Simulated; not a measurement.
# NiGeO3: one candidate of a structure search, part 2 of 2

Aim: relax a trial structure of NiGeO3 and see where it ends.

DFT PBE, scalar-relativistic, plane waves, PAW.

## Step 4: Relaxation on the finer mesh

The end of the coarse run is made exact in the group found at a tolerance of 0.06 Å and reduced to its primitive cell. The moments had died out, so spin is switched off.

The input, input.yaml:

```yaml
crystal:
  lattice:
    - [3.7247980252, 0.0, 0.0]
    - [0.0, 3.7247980252, 0.0]
    - [0.0, 0.0, 3.7247980252]
  atoms:
    - { symbol: Ni, position: [0.5, 0.5, 0.5] }
    - { symbol: Ge, position: [0.0, 0.0, 0.0] }
    - { symbol: O, position: [0.5, 0.5, 0.0] }
    - { symbol: O, position: [0.0, 0.5, 0.5] }
    - { symbol: O, position: [0.5, 0.0, 0.5] }
basis:
  ecutwfc: 420
kpoints:
  mp_grid: { grid: [10, 10, 10] }
hamiltonian:
  xc: pbe
scf:
  occupations: { method: gaussian, width: 0.1 }
output:
  forces: true
  stress: true
  eigenvalues: true
  write_density: true
  write_potential: true
  elf: true
  volumetric_format: npy
relax:
  adjacent_minimum: "off"
  f_tol: 0.01
  max_steps: 80
  cell: { stress_tol: 0.05 }
```

The run is started by

```console
$ dft run input.yaml --threads 1 --pin off --max-ram 2560MiB --backend cpu --events-out ev --progress --plain --runs-dir out
```

Output (excerpt; [...] marks lines left out):

```text
Warning: RAYON_NUM_THREADS=1 ignored (pool sized by the plan → 1); use --threads N
[...]
Pseudopotentials: kind: paw
Pseudopotential: Ni, paw, valence charge 18, recommended cutoff 420 eV (normal), Ni.paw
Pseudopotential: Ge, paw, valence charge 14, recommended cutoff 420 eV (normal), Ge.paw
Pseudopotential: O, paw, valence charge 6, recommended cutoff 420 eV (normal), O.paw
Functional definition: PBE
[...]
Crystal: 5 atoms, lattice volume = 51.678 Å³
Basis set: ecut = 420 eV, 1021 PW (Γ), exchange–correlation on 50×50×50 points (8 copies of the dense FFT grid, shifted against one another)
Bands: 30, of which v1, the nominal top of the filled ones, is band 25 counted from 1 (24 counted from 0)
Symmetry: 48 space group operations
Space group: Pm-3m (ITA 221), of the structure as read, at distance tolerance 3.7e-5 Å
k-points: 56 of 1000
[...]
--- Stress (GPa, compression-positive) ---
       -0.008214      -0.000000       0.000000
       -0.000000      -0.008214      -0.000000
        0.000000      -0.000000      -0.008214
  P = ⅓ Tr σ = -0.0082 GPa (-0.082 kbar)
--- Band table (eV; the first three rows and the last of 56) ---
[...]
--- Relaxed structure (3 steps of the walk, 3 accepted, 1 SCFs on fresh bases) ---
  F+E_penalty+E_count = -11831.66775246 eV   max|allowed force component| = 6.225e-30 eV/Å   (the final SCF, on the basis selected at the relaxed cell)
  cell:  # Å, volume = 51.6269 Å³
    - [3.7235629705367117, 0.0, -3.009265538105056e-36]
    - [0.0, 3.7235629705367117, -1.0030885127016853e-36]
    - [-1.1033973639718538e-35, -1.0030885127016853e-36, 3.7235629705367117]
  atoms:
    - { symbol: Ni, position: [0.5, 0.5, 0.5] }
    - { symbol: Ge, position: [2.356375970946743e-38, 2.524688493735956e-39, -5.722627309741903e-38] }
    - { symbol: O, position: [0.5, 0.5, -6.732502699535802e-39] }
    - { symbol: O, position: [2.3563759458662194e-38, 0.5, 0.5] }
    - { symbol: O, position: [0.5, 2.5246885290054393e-39, 0.5] }
```

It took 19 s on 1 thread of Intel Xeon Platinum 8375C at 2.90GHz (Ice Lake), shared host; peak memory 0.46 GiB.

Step by step:

| step | energy from step 1 (eV/cell) | largest force component (eV/Å) | pressure (GPa) | volume (Å³) |
| --- | --- | --- | --- | --- |
| 1 | 0.0000 | 0.0000 | -0.17 | 51.68 |
| 2 | -0.0002 | 0.0000 | -0.08 | 51.65 |
| 3 | -0.0003 | 0.0000 | 0.00 | 51.63 |
| 4 | 0.0000 | 0.0000 | -0.01 | 51.63 |

Step 1 is the start. Step 4 repeats the geometry before it on a plane-wave basis chosen anew for that cell, so its energy need not be comparable with the rows above.

|  | before | after | change |
| --- | --- | --- | --- |
| a (Å) | 3.725 | 3.724 | 0.0 % |
| b (Å) | 3.725 | 3.724 | 0.0 % |
| c (Å) | 3.725 | 3.724 | 0.0 % |
| volume (Å³/atom) | 10.34 | 10.33 | -0.1 % |
| shortest distance (Å) | 1.862 | 1.862 | 0.0 % |
| space group (0.01 Å) | Pm-3m | Pm-3m | same |

Forces and stress were held to the start's 48 operations: a distortion of lower symmetry was not tested.

Density in a lattice plane of the grid's cell (edges 3.72 and 3.72 Å, at 0.500 of the third edge), which holds Ni and O.

Ten even steps from '0' (0.06 e/Å³) to '9' (46.28 e/Å³):
```
000000000011111000000000
000000000000000000000000
000000000000000000000000
000000000000000000000000
000000000000000000000000
000000000000000000000000
000000000000100000000000
100000000013331000000000
110000000136763100000001
111000000148984100000011
110000000136763100000001
100000000013331000000000
000000000000100000000000
000000000000000000000000
000000000000000000000000
000000000000000000000000
000000000000000000000000
000000000000000000000000
000000000011111000000000
000000000011111000000000
```
Columns run along the first of these edges and rows up along the second, over one cell in 24 and 20 even steps from the bottom left corner. Atoms in the plane (fractional): Ni at (0.50, 0.50), O at (0.50, 1.00), O at (0.00, 0.50).

ELF in the same plane.

Ten even steps from '0' (0.03) to '9' (0.83):
```
000013689986568998631000
000002479998889997420000
000000247899999874200000
332100123566666532100123
765310011222222211001356
998642101111111110124689
999863111222222211136899
899985212344544321258999
568886212356765321268886
457886212357775321268875
568886212356765321268886
899985212344544321258999
999863111222222211136899
998642101111111110124689
765310011222222211001356
332100123566666532100123
000000247899999874200000
000002479998889997420000
000013689986568998631000
000014799975457999741000
```
Columns run along the first of these edges and rows up along the second, over one cell in 24 and 20 even steps from the bottom left corner. Atoms in the plane (fractional): Ni at (0.50, 0.50), O at (0.50, 1.00), O at (0.00, 0.50).

Both are smooth fields of the valence electrons: close to the nuclei they are not physical.

The highest ELF values outside the cores: 0.84 in the shell around O, 0.6 Å from O.

## Step 5: What came out

The summary covers parts 1 to 2. Changes of volume or cell count from the first structure of part 1.

| quantity | value |
| --- | --- |
| symmetry at the end (tolerance 0.05 Å) | space group Pm-3m (No. 221) |
| conventional cell | a = 3.724 Å, b = 3.724 Å, c = 3.724 Å, α = 90.00°, β = 90.00°, γ = 90.00° |
| volume | 10.33 Å³/atom |
| energy over the elements (uncorrected; H, N, O, F and Cl as molecules) | -0.41 eV/atom |
| gap on the mesh | none (metal) |

In words: The space group Pm-3m (No. 221) is kept, and the volume per atom grows by 4.4 % from the first guess. It lies below the elements, which doesn't yet make it stable: competing phases were not computed in this session. No finished test with a distortion of lower symmetry is shown, so the end may be a saddle point. A spin-polarised run here lost its starting moments, which speaks against magnetism, though one start doesn't rule it out. Other magnetic orders were not searched.
